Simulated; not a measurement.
# NaNb: a trial structure relaxed

Aim: relax a trial structure of NaNb and see where it ends.

Method: DFT PBE, scalar-relativistic, plane waves, PAW.

## Step 1: The structure to begin with

It takes space group Fm-3m (No. 225, cubic). Conventional cell: a = 5.353 Å, b = 5.353 Å, c = 5.353 Å, α = 90.00°, β = 90.00°, γ = 90.00°. Around Na (site symmetry m-3m) lie 6 Nb at 2.68 Å. Around Nb (site symmetry m-3m) lie 6 Na at 2.68 Å.

As a file:

```
Na Nb
1.0
     0.00000    2.67668    2.67668
     2.67668    0.00000    2.67668
     2.67668    2.67668    0.00000
Na Nb
1 1
Direct
  0.50000 0.50000 0.50000
  0.00000 0.00000 0.00000
```

Recipe of the guess: random cell by space group and Wyckoff sites (Fm-3m, No. 225). The dimensions are guesses.

## Step 2: A first look at the guess

input.yaml reads:

```yaml
crystal:
  lattice:
    - [0.0, 2.67667826, 2.67667826]
    - [2.67667826, 0.0, 2.67667826]
    - [2.67667826, 2.67667826, 0.0]
  atoms:
    - { symbol: Na, position: [0.5, 0.5, 0.5] }
    - { symbol: Nb, position: [0.0, 0.0, 0.0] }
basis:
  ecutwfc: 420
kpoints:
  mp_grid: { grid: [6, 6, 6] }
hamiltonian:
  xc: pbe
scf:
  occupations: { method: gaussian, width: 0.1 }
  lower_state_search: "off"
output:
  forces: true
  stress: true
  eigenvalues: true
```

Command:

```console
dft run input.yaml --threads 1 --pin off --max-ram 2560MiB --backend cpu --events-out ev --progress --plain --runs-dir out
```

The program printed (excerpt; [...] marks lines left out):

```text
[...]
SCF converged after 6 iterations
Free energy (F): -6034.090575 eV
[...]
E sigma→0 (E₀):  -6034.084436 eV
Entropy (-TS):   -0.012278 eV (-6.139 meV/atom)
Fermi energy:    10.579362 eV
[...]
--- Forces (eV/Å), atoms counted from 1 ---
  atom   1  Na     0.00000000    -0.00000000    -0.00000000
  atom   2  Nb    -0.00000000    -0.00000000     0.00000000
[...]
--- Stress (GPa, compression-positive) ---
        8.850914       0.000000       0.000000
        0.000000       8.850914       0.000000
        0.000000       0.000000       8.850914
  P = ⅓ Tr σ = 8.8509 GPa (88.509 kbar)
--- Band table (eV; the first three rows and the last of 16) ---
  k-point 0: bands = ["-44.5538", "-40.9149", "-20.5679", "-20.5679", "-20.5679", "-12.8658", "-12.8658", "-12.8658", "5.7635", "10.3544", "10.3544", "10.3544", "11.0768", "11.0768", "19.6165"]
[...]
```

Wall time 0.65 s (1 thread of Arm Neoverse V2, shared host); peak memory 0.27 GiB.

From the probe: pressure 8.9 GPa, largest force 0.00 eV/Å, gap on this mesh none (metal). A guess like this is first relaxed loosely on the coarse mesh.

## Step 3: Rough relaxation on the coarse mesh

Edit input.yaml of step 2 so:

```diff
@@ -21 +21,6 @@
   eigenvalues: true
+relax:
+  adjacent_minimum: "off"
+  f_tol: 0.04
+  max_steps: 70
+  cell: { stress_tol: 0.4 }
```

Command:

```console
dft run input.yaml --threads 1 --pin off --max-ram 2560MiB --backend cpu --events-out ev --progress --plain --runs-dir out
```

The program printed:

```text
Warning: RAYON_NUM_THREADS=1 ignored (pool sized by the plan → 1); use --threads N
Engine: dft, aarch64-unknown-linux-gnu
Pseudopotentials: kind: paw
Pseudopotential: Na, paw, valence charge 9, recommended cutoff 420 eV (normal), Na.paw
Pseudopotential: Nb, paw, valence charge 13, recommended cutoff 420 eV (normal), Nb.paw
Functional definition: PBE
  parameter kappa = 0.804
  parameter beta = 0.06672455060314922
  exchange = pbe_x(kappa = kappa, mu = beta*pi^2/3)
  correlation = pbe_c(beta = beta)
Crystal: 2 atoms, lattice volume = 38.355 Å³
Basis set: ecut = 420 eV, 749 PW (Γ), exchange–correlation on 54×54×54 points (8 copies of the dense FFT grid, shifted against one another)
Bands: 15, of which v1, the nominal top of the filled ones, is band 11 counted from 1 (10 counted from 0)
Symmetry: 48 space group operations
Space group: Fm-3m (ITA 225), of the structure as read, at distance tolerance 3.4e-5 Å
k-points: 16 of 216
Non-local potential: Na, projectors of the file, l = 0: 3, l = 1: 2, l = 2: 1
Non-local potential: Nb, projectors of the file, l = 0: 3, l = 1: 2, l = 2: 2, l = 3: 1
PAW form: soft (Blöchl's): semilocal exchange-correlation on the pseudo side does not see the compensation charge
PAW one-centre angular grid: Na, 110 points (default); XC on 64 Gauss nodes
PAW one-centre angular grid: Nb, 590 points (default); XC on 64 Gauss nodes
Initial density: superposition of atomic densities (neutral atoms: chi_scale 0, normalization atom), corrected by the library's trained network
Initial wavefunctions: pseudopotential atomic-orbital guess
Functional: x = pbe(κ = 0.804, μ = 0.2195149727645171), c = pbe(β = 0.06672455060314922)
SCF iter   1: F=—  HF=-6034.095283 eV  |F-HF|=—  |Δ(HF+E_count)|=         —  Δρ=7.75e-3  dr2=2.59e-2  ethr=1.77e-3  ⟨swp⟩=5.0  Hψ=1191  notcnv=0
preconditioner: auto → none  [insulator: Δε(μ)=0.106 eV  Ē_g=3.416 eV  σ=0.100 eV  W_gap=0.54  n_scr=14 (ndim 8)  ℏωp=14.7 eV  f_vac=0.000  D(μ)=2.36/eV (n_scr^D=26)  ε∞_Penn≈19.5]
SCF iter   2: F=—  HF=-6034.090292 eV  |F-HF|=—  |Δ(HF+E_count)|=   4.99e-3  Δρ=2.95e-3  dr2=1.83e-3  ethr=1.18e-4  ⟨swp⟩=1.2  Hψ=374  notcnv=0
SCF iter   3: F=—  HF=-6034.090517 eV  |F-HF|=—  |Δ(HF+E_count)|=   2.25e-4  Δρ=9.07e-4  dr2=1.13e-4  ethr=8.33e-6  ⟨swp⟩=1.9  Hψ=275  notcnv=0
SCF iter   4: F=—  HF=-6034.090579 eV  |F-HF|=—  |Δ(HF+E_count)|=   6.17e-5  Δρ=4.39e-5  dr2=7.69e-7  ethr=5.12e-7  ⟨swp⟩=1.9  Hψ=281  notcnv=0
SCF iter   5: F=—  HF=-6034.090575 eV  |F-HF|=—  |Δ(HF+E_count)|=   3.89e-6  Δρ=9.57e-6  dr2=2.10e-8  ethr=3.50e-9  ⟨swp⟩=2.4  Hψ=402  notcnv=0
SCF iter   6: F=-6034.090575 eV  HF=-6034.090575 eV  |F-HF|=5.11e-10  |Δ(HF+E_count)|=   7.06e-9  Δρ=2.27e-6  dr2=4.58e-10  ethr=9.54e-11  ⟨swp⟩=2.2  Hψ=850  notcnv=0
SCF 1 converged in 6 iterations: F = -6034.090575 eV  dr2 = 4.58e-10
relax step   1: F+E_penalty+E_count = -6034.09057513 eV  Δ(F+E_penalty+E_count) = +0.000e0 eV  max|allowed force component| = 3.113e-29 eV/Å  Δτ_max = 0.0000 Å  P = +8.851 GPa  Ω = 38.355 Å³  (6 SCF iters, dr2 threshold 1.00e-7 eV, accepted)
Crystal: 2 atoms, lattice volume = 43.799 Å³
Basis set: ecut = 420 eV, 869 PW (Γ), exchange–correlation on 54×54×54 points (8 copies of the dense FFT grid, shifted against one another)
Initial density: handed on by an earlier stage of this run
Initial wavefunctions: those handed on with the density
iter 1 solved again at ethr=1.39e-4 eV; its pass at ethr=3.10e-3 eV (dr2=3.06e-2 eV) is discarded
SCF iter   1: F=—  HF=-6034.238550 eV  |F-HF|=—  |Δ(HF+E_count)|=         —  Δρ=6.38e-3  dr2=3.09e-2  ethr=1.39e-4  ⟨swp⟩=1.0  Hψ=1422  notcnv=0
preconditioner: auto → none  [insulator: Δε(μ)=0.135 eV  Ē_g=2.950 eV  σ=0.100 eV  W_gap=0.54  n_scr=14 (ndim 8)  ℏωp=13.7 eV  f_vac=0.000  D(μ)=2.99/eV (n_scr^D=26)  ε∞_Penn≈22.7]
SCF iter   2: F=—  HF=-6034.232295 eV  |F-HF|=—  |Δ(HF+E_count)|=   6.26e-3  Δρ=2.65e-3  dr2=4.18e-3  ethr=1.39e-4  ⟨swp⟩=2.0  Hψ=268  notcnv=0
SCF iter   3: F=—  HF=-6034.231558 eV  |F-HF|=—  |Δ(HF+E_count)|=   7.37e-4  Δρ=4.26e-4  dr2=1.09e-4  ethr=1.90e-5  ⟨swp⟩=2.0  Hψ=271  notcnv=0
SCF iter   4: F=—  HF=-6034.231553 eV  |F-HF|=—  |Δ(HF+E_count)|=   4.48e-6  Δρ=8.41e-5  dr2=2.67e-6  ethr=4.94e-7  ⟨swp⟩=2.1  Hψ=289  notcnv=0
iter 5 did not close the SCF: its close was put off for the readings that it lacked (scf_convergence_deferred on its scf_iter line)
SCF iter   5: F=-6034.231554 eV  HF=-6034.231554 eV  |F-HF|=2.13e-7  |Δ(HF+E_count)|=   1.02e-6  Δρ=2.89e-5  dr2=1.64e-7  ethr=1.21e-8  ⟨swp⟩=2.0  Hψ=373  notcnv=0
SCF iter   6: F=-6034.231554 eV  HF=-6034.231554 eV  |F-HF|=1.73e-11  |Δ(HF+E_count)|=   9.98e-8  Δρ=2.14e-6  dr2=1.09e-9  ethr=7.45e-10  ⟨swp⟩=2.3  Hψ=873  notcnv=0
SCF 2 converged in 6 iterations: F = -6034.231554 eV  dr2 = 1.09e-9
relax step   2: F+E_penalty+E_count = -6034.23155411 eV  Δ(F+E_penalty+E_count) = -1.410e-1 eV  max|allowed force component| = 1.381e-29 eV/Å  Δτ_max = 0.0000 Å  P = +0.396 GPa  Ω = 43.799 Å³  energy of the carried Pulay correction = -5.761e-4 eV  (6 SCF iters, dr2 threshold 2.00e-7 eV, accepted)
Initial wavefunctions: pseudopotential atomic-orbital guess (no wavefunctions were taken with the density)
iter 1 solved again at ethr=2.26e-8 eV; its pass at ethr=3.10e-3 eV (dr2=4.97e-6 eV) is discarded
SCF iter   1: F=—  HF=-6034.231474 eV  |F-HF|=—  |Δ(HF+E_count)|=         —  Δρ=5.72e-4  dr2=4.04e-6  ethr=2.26e-8  ⟨swp⟩=2.9  Hψ=1848  notcnv=0
preconditioner: auto → none  [insulator: Δε(μ)=0.142 eV  Ē_g=2.979 eV  σ=0.100 eV  W_gap=0.54  n_scr=14 (ndim 8)  ℏωp=13.7 eV  f_vac=0.000  D(μ)=2.75/eV (n_scr^D=26)  ε∞_Penn≈22.3]
SCF iter   2: F=—  HF=-6034.231960 eV  |F-HF|=—  |Δ(HF+E_count)|=   4.86e-4  Δρ=2.87e-4  dr2=1.45e-6  ethr=1.84e-8  ⟨swp⟩=2.0  Hψ=338  notcnv=0
SCF iter   3: F=—  HF=-6034.232093 eV  |F-HF|=—  |Δ(HF+E_count)|=   1.33e-4  Δρ=1.19e-4  dr2=2.93e-7  ethr=6.60e-9  ⟨swp⟩=2.6  Hψ=417  notcnv=0
SCF iter   4: F=—  HF=-6034.232120 eV  |F-HF|=—  |Δ(HF+E_count)|=   2.69e-5  Δρ=8.77e-6  dr2=5.34e-9  ethr=1.33e-9  ⟨swp⟩=2.0  Hψ=402  notcnv=0
SCF iter   5: F=-6034.232120 eV  HF=-6034.232120 eV  |F-HF|=2.24e-9  |Δ(HF+E_count)|=   1.25e-7  Δρ=1.72e-6  dr2=5.17e-10  ethr=5.82e-12  ⟨swp⟩=4.3  Hψ=738  notcnv=0
SCF 3 converged in 5 iterations: F = -6034.232120 eV  dr2 = 5.17e-10
relax step   3: F+E_penalty+E_count = -6034.23212030 eV  Δ(F+E_penalty+E_count) = -5.662e-4 eV  max|allowed force component| = 1.851e-29 eV/Å  Δτ_max = 0.0000 Å  P = +0.405 GPa  Ω = 43.799 Å³  stress off target by 4.05e-1 GPa  SCF on the basis re-selected at this cell (its energy is not comparable with the rows above)  (5 SCF iters)
basis re-selected at this cell: Δ(F+E_penalty+E_count) = -5.662e-4 eV, ΔP = +0.009 GPa vs the last step (what re-selecting the basis moved, of the pressure what is left beyond the Pulay correction that the steps carried, after the strain that the cell walked since its last selection, with what the two solves' SCF thresholds leave and, on support functions, any second-order correction that the steps lacked; it is no measure of the basis error at this ecutwfc). This SCF's stress stands 4.05e-1 GPa from its target on what of the cell is left free (relax.cell.stress_tol is 4.00e-1 GPa) and its largest allowed force component is 1.85e-29 eV/Å (relax.f_tol is 4.00e-2 eV/Å): not within both, so this SCF does not close the relaxation
Crystal: 2 atoms, lattice volume = 44.098 Å³
iter 1 solved again at ethr=4.10e-7 eV; its pass at ethr=3.10e-3 eV (dr2=9.01e-5 eV) is discarded
SCF iter   1: F=—  HF=-6034.232574 eV  |F-HF|=—  |Δ(HF+E_count)|=         —  Δρ=3.55e-4  dr2=1.02e-4  ethr=4.10e-7  ⟨swp⟩=2.2  Hψ=1364  notcnv=0
preconditioner: auto → none  [insulator: Δε(μ)=0.138 eV  Ē_g=2.954 eV  σ=0.100 eV  W_gap=0.53  n_scr=14 (ndim 8)  ℏωp=13.7 eV  f_vac=0.000  D(μ)=2.79/eV (n_scr^D=26)  ε∞_Penn≈22.5]
SCF iter   2: F=—  HF=-6034.232554 eV  |F-HF|=—  |Δ(HF+E_count)|=   2.02e-5  Δρ=2.07e-4  dr2=2.19e-5  ethr=4.10e-7  ⟨swp⟩=2.0  Hψ=372  notcnv=0
SCF iter   3: F=—  HF=-6034.232548 eV  |F-HF|=—  |Δ(HF+E_count)|=   5.79e-6  Δρ=7.41e-5  dr2=2.35e-6  ethr=9.93e-8  ⟨swp⟩=2.4  Hψ=359  notcnv=0
SCF iter   4: F=-6034.232548 eV  HF=-6034.232548 eV  |F-HF|=7.14e-9  |Δ(HF+E_count)|=   3.11e-7  Δρ=1.09e-5  dr2=4.76e-8  ethr=9.09e-10  ⟨swp⟩=3.0  Hψ=900  notcnv=0
SCF 4 converged in 4 iterations: F = -6034.232548 eV  dr2 = 4.76e-8
relax step   4: F+E_penalty+E_count = -6034.23254800 eV  Δ(F+E_penalty+E_count) = -4.277e-4 eV  max|allowed force component| = 1.270e-29 eV/Å  Δτ_max = 0.0000 Å  P = +0.084 GPa  Ω = 44.098 Å³  energy of the carried Pulay correction = -2.701e-5 eV  (4 SCF iters, dr2 threshold 2.00e-7 eV, accepted)
iter 1 solved again at ethr=6.01e-9 eV; its pass at ethr=3.10e-3 eV (dr2=1.32e-6 eV) is discarded
SCF iter   1: F=—  HF=-6034.232578 eV  |F-HF|=—  |Δ(HF+E_count)|=         —  Δρ=1.00e-5  dr2=4.74e-8  ethr=6.01e-9  ⟨swp⟩=3.6  Hψ=1929  notcnv=0
preconditioner: auto → none  [insulator: Δε(μ)=0.138 eV  Ē_g=2.956 eV  σ=0.100 eV  W_gap=0.53  n_scr=14 (ndim 8)  ℏωp=13.7 eV  f_vac=0.000  D(μ)=2.78/eV (n_scr^D=26)  ε∞_Penn≈22.5]
SCF iter   2: F=—  HF=-6034.232577 eV  |F-HF|=—  |Δ(HF+E_count)|=   1.71e-6  Δρ=5.13e-6  dr2=9.02e-9  ethr=2.15e-10  ⟨swp⟩=2.0  Hψ=290  notcnv=0
SCF iter   3: F=—  HF=-6034.232577 eV  |F-HF|=—  |Δ(HF+E_count)|=   2.32e-9  Δρ=2.51e-6  dr2=4.91e-9  ethr=4.10e-11  ⟨swp⟩=2.0  Hψ=418  notcnv=0
SCF iter   4: F=-6034.232577 eV  HF=-6034.232577 eV  |F-HF|=1.46e-11  |Δ(HF+E_count)|=   1.12e-9  Δρ=3.84e-7  dr2=1.88e-11  ethr=5.82e-12  ⟨swp⟩=2.2  Hψ=770  notcnv=0
SCF 5 converged in 4 iterations: F = -6034.232577 eV  dr2 = 1.88e-11
relax step   5: F+E_penalty+E_count = -6034.23257664 eV  Δ(F+E_penalty+E_count) = -2.864e-5 eV  max|allowed force component| = 2.758e-29 eV/Å  Δτ_max = 0.0000 Å  P = +0.083 GPa  Ω = 44.098 Å³  stress off target by 8.35e-2 GPa  SCF on the basis re-selected at this cell (its energy is not comparable with the rows above)  (4 SCF iters)
basis re-selected at this cell: Δ(F+E_penalty+E_count) = -2.864e-5 eV, ΔP = -0.000 GPa vs the last step (what re-selecting the basis moved, of the pressure what is left beyond the Pulay correction that the steps carried, after the strain that the cell walked since its last selection, with what the two solves' SCF thresholds leave and, on support functions, any second-order correction that the steps lacked; it is no measure of the basis error at this ecutwfc). This SCF's stress stands 8.35e-2 GPa from its target on what of the cell is left free (relax.cell.stress_tol is 4.00e-1 GPa) and its largest allowed force component is 2.76e-29 eV/Å (relax.f_tol is 4.00e-2 eV/Å): within both
SCF converged after 4 iterations
Free energy (F): -6034.232577 eV
Harris-Foulkes:  -6034.232577 eV  (|F-HF|=1.46e-11)
Internal energy: -6034.218685 eV  (E = F + TS)
E sigma→0 (E₀):  -6034.225631 eV
Entropy (-TS):   -0.013891 eV (-6.946 meV/atom)
Fermi energy:    8.775791 eV
--- Per-component energies (eV) ---
  E_band       = -354.261667
  E_kinetic    = 509.307805
  E_local      = -2174.777412  (includes V_loc(G=0)·N_el)
  E_nonlocal   = 238.990993
  E_hartree    = 738.393748
  E_xc         = -210.391675
  E_vxc        = -257.534051  (∫ρ·V_xc dr)
  E_paw        = -3336.874606  (= ΣΔE_a)
  E_vpaw       = -147.036499  (= ΣTr[D̂ρ^β])
  E_aug_tail   = -0.000026  (compensation charges beyond the density's cutoff)
  E_ewald      = -1798.867513
  E_smearing   = -0.013891  (= −TS)
  E_closure    = 0.000000  (closes the sum)
  Σ components = -6034.232577   (vs F -6034.232577, Δ=0.00e0)
--- Forces (eV/Å), atoms counted from 1 ---
  atom   1  Na     0.00000000    -0.00000000    -0.00000000
  atom   2  Nb    -0.00000000    -0.00000000     0.00000000
  max |Σ_I F_I| component: 5.42e-29 eV/Å
--- Stress (GPa, compression-positive) ---
        0.083470      -0.000000       0.000000
       -0.000000       0.083470      -0.000000
        0.000000      -0.000000       0.083470
  P = ⅓ Tr σ = 0.0835 GPa (0.835 kbar)
--- Band table (eV; the first three rows and the last of 16) ---
  k-point 0: bands = ["-46.5355", "-42.5333", "-22.5463", "-22.5463", "-22.5463", "-14.4809", "-14.4809", "-14.4809", "4.2871", "8.6321", "8.6321", "8.6321", "9.1966", "9.1966", "17.5611"]
  k-point 1: bands = ["-46.5342", "-42.5337", "-22.5596", "-22.5479", "-22.5479", "-14.4896", "-14.4849", "-14.4849", "4.7585", "8.4345", "8.7644", "8.7644", "9.2360", "9.2360", "16.8394"]
  k-point 2: bands = ["-46.5316", "-42.5344", "-22.5861", "-22.5512", "-22.5512", "-14.5068", "-14.4929", "-14.4929", "5.9251", "8.2571", "8.7182", "8.7182", "9.7454", "9.7454", "13.5531"]
  k-point 15: bands = ["-46.5290", "-42.5342", "-22.5984", "-22.5804", "-22.5672", "-14.4973", "-14.4919", "-14.4879", "7.5990", "7.6606", "8.4639", "9.3878", "10.3886", "11.5805", "11.6439"]
--- Relaxed structure (3 steps of the walk, 3 accepted, 2 SCFs on fresh bases) ---
  F+E_penalty+E_count = -6034.23257664 eV   max|allowed force component| = 2.758e-29 eV/Å   (the final SCF, on the basis selected at the relaxed cell)
  cell:  # Å, volume = 44.0982 Å³
    - [2.0381488131582354e-34, 2.8041212719507587, 2.8041212719507587]
    - [2.8041212719507587, -1.4267041692107653e-33, 2.8041212719507587]
    - [2.8041212719507587, 2.8041212719507587, -4.585834829606031e-34]
  atoms:
    - { symbol: Na, position: [0.5, 0.5, 0.5] }
    - { symbol: Nb, position: [1.9487064784751892e-35, -2.098606976819235e-35, -2.0986069768189625e-35] }
```

Run time: 3.4 s. Hardware: 1 thread of Arm Neoverse V2, shared host; peak memory 0.28 GiB.

The steps of the relaxation:

| step | E - E(step 1) (eV/cell) | largest force component (eV/Å) | pressure (GPa) | volume (Å³) |
| --- | --- | --- | --- | --- |
| 1 | 0.0000 | 0.0000 | 8.85 | 38.35 |
| 2 | -0.1410 | 0.0000 | 0.40 | 43.80 |
| 3 | -0.1415 | 0.0000 | 0.40 | 43.80 |
| 4 | -0.1420 | 0.0000 | 0.08 | 44.10 |
| 5 | -0.1420 | 0.0000 | 0.08 | 44.10 |

Step 1 is the start. Steps 3, 5 each repeat the geometry before them on a plane-wave basis chosen anew, so the energy can jump there without any move.

Lengths and angles in the start's conventional setting:

|  | before | after | change |
| --- | --- | --- | --- |
| a (Å) | 5.353 | 5.608 | +4.8 % |
| b (Å) | 5.353 | 5.608 | +4.8 % |
| c (Å) | 5.353 | 5.608 | +4.8 % |
| volume (Å³/atom) | 19.18 | 22.05 | +15.0 % |
| shortest distance (Å) | 2.677 | 2.804 | +4.8 % |
| space group (0.01 Å) | Fm-3m | Fm-3m | same |

Forces and stress were held to the start's 48 operations: a distortion of lower symmetry was not tested.

## Step 4: Spin check on a coarse mesh

input.yaml reads:

```yaml
crystal:
  lattice:
    - [0.0, 2.804121272, 2.804121272]
    - [2.804121272, 0.0, 2.804121272]
    - [2.804121272, 2.804121272, 0.0]
  atoms:
    - { symbol: Na, position: [0.5, 0.5, 0.5] }
    - { symbol: Nb, position: [0.0, 0.0, 0.0], spin: 1.0 }
basis:
  ecutwfc: 420
kpoints:
  mp_grid: { grid: [6, 6, 6] }
hamiltonian:
  xc: pbe
scf:
  occupations: { method: gaussian, width: 0.1 }
  lower_state_search: "off"
output:
  forces: true
  stress: true
  eigenvalues: true
  populations: true
magnetization:
  spin_polarized: true
```

Command:

```console
dft run input.yaml --threads 1 --pin off --max-ram 2560MiB --backend cpu --events-out ev --progress --plain --runs-dir out
```

The program printed (excerpt; [...] marks lines left out):

```text
[...]
SCF converged after 52 iterations
Magnetization: 1.6712 μB (11.8356 up, 10.1644 down)
Absolute magnetization: 1.6731 μB (∫|ρ↑−ρ↓|, with the PAW one-centre terms)
Spin contamination: 0.0060 ħ² per cell (⟨S²⟩ above its minimum at these occupations)
Per-site moments (μB) at R_I (Å): [(0.08537759872593391, 1.1567000247), (1.1303942118066959, 1.1567000247)]
Free energy (F): -6034.245005 eV
[...]
  P = ⅓ Tr σ = 2.0501 GPa (20.501 kbar)
--- Band table (eV; the first three rows and the last of 32) ---
  k-point 0 ↑: bands = ["-46.6530", "-42.6005", "-22.7366", "-22.7366", "-22.7366", "-14.5486", "-14.5486", "-14.5486", "4.0701", "8.4121", "8.4121", "8.4121", "8.7092", "8.7092", "17.5270", "18.8253"]
[...]
--- Löwdin populations: 2 sites ---
  site symbol       q [e]    m [muB]
     0     Na      8.7416    -0.0076
     1     Nb     13.1376     1.6723
  spilling = 0.005492 (of n_electrons = 22.000000)
```

Wall time 9.3 s (1 thread of Arm Neoverse V2, shared host); peak memory 0.31 GiB.

Per atom:

```
atom  moment in the atom's sphere (μB)  Löwdin electrons
 Na1                              0.09              8.74
 Nb2                              1.13             13.14
```

The same cell is solved with trial moments on Nb. The largest site moment that stays is 1.13 μB and the cell's total 1.67 μB. The workflow keeps spin only above 0.25 μB on a site, so spin is kept from here on.

(Part 1 of 4 ends here.)
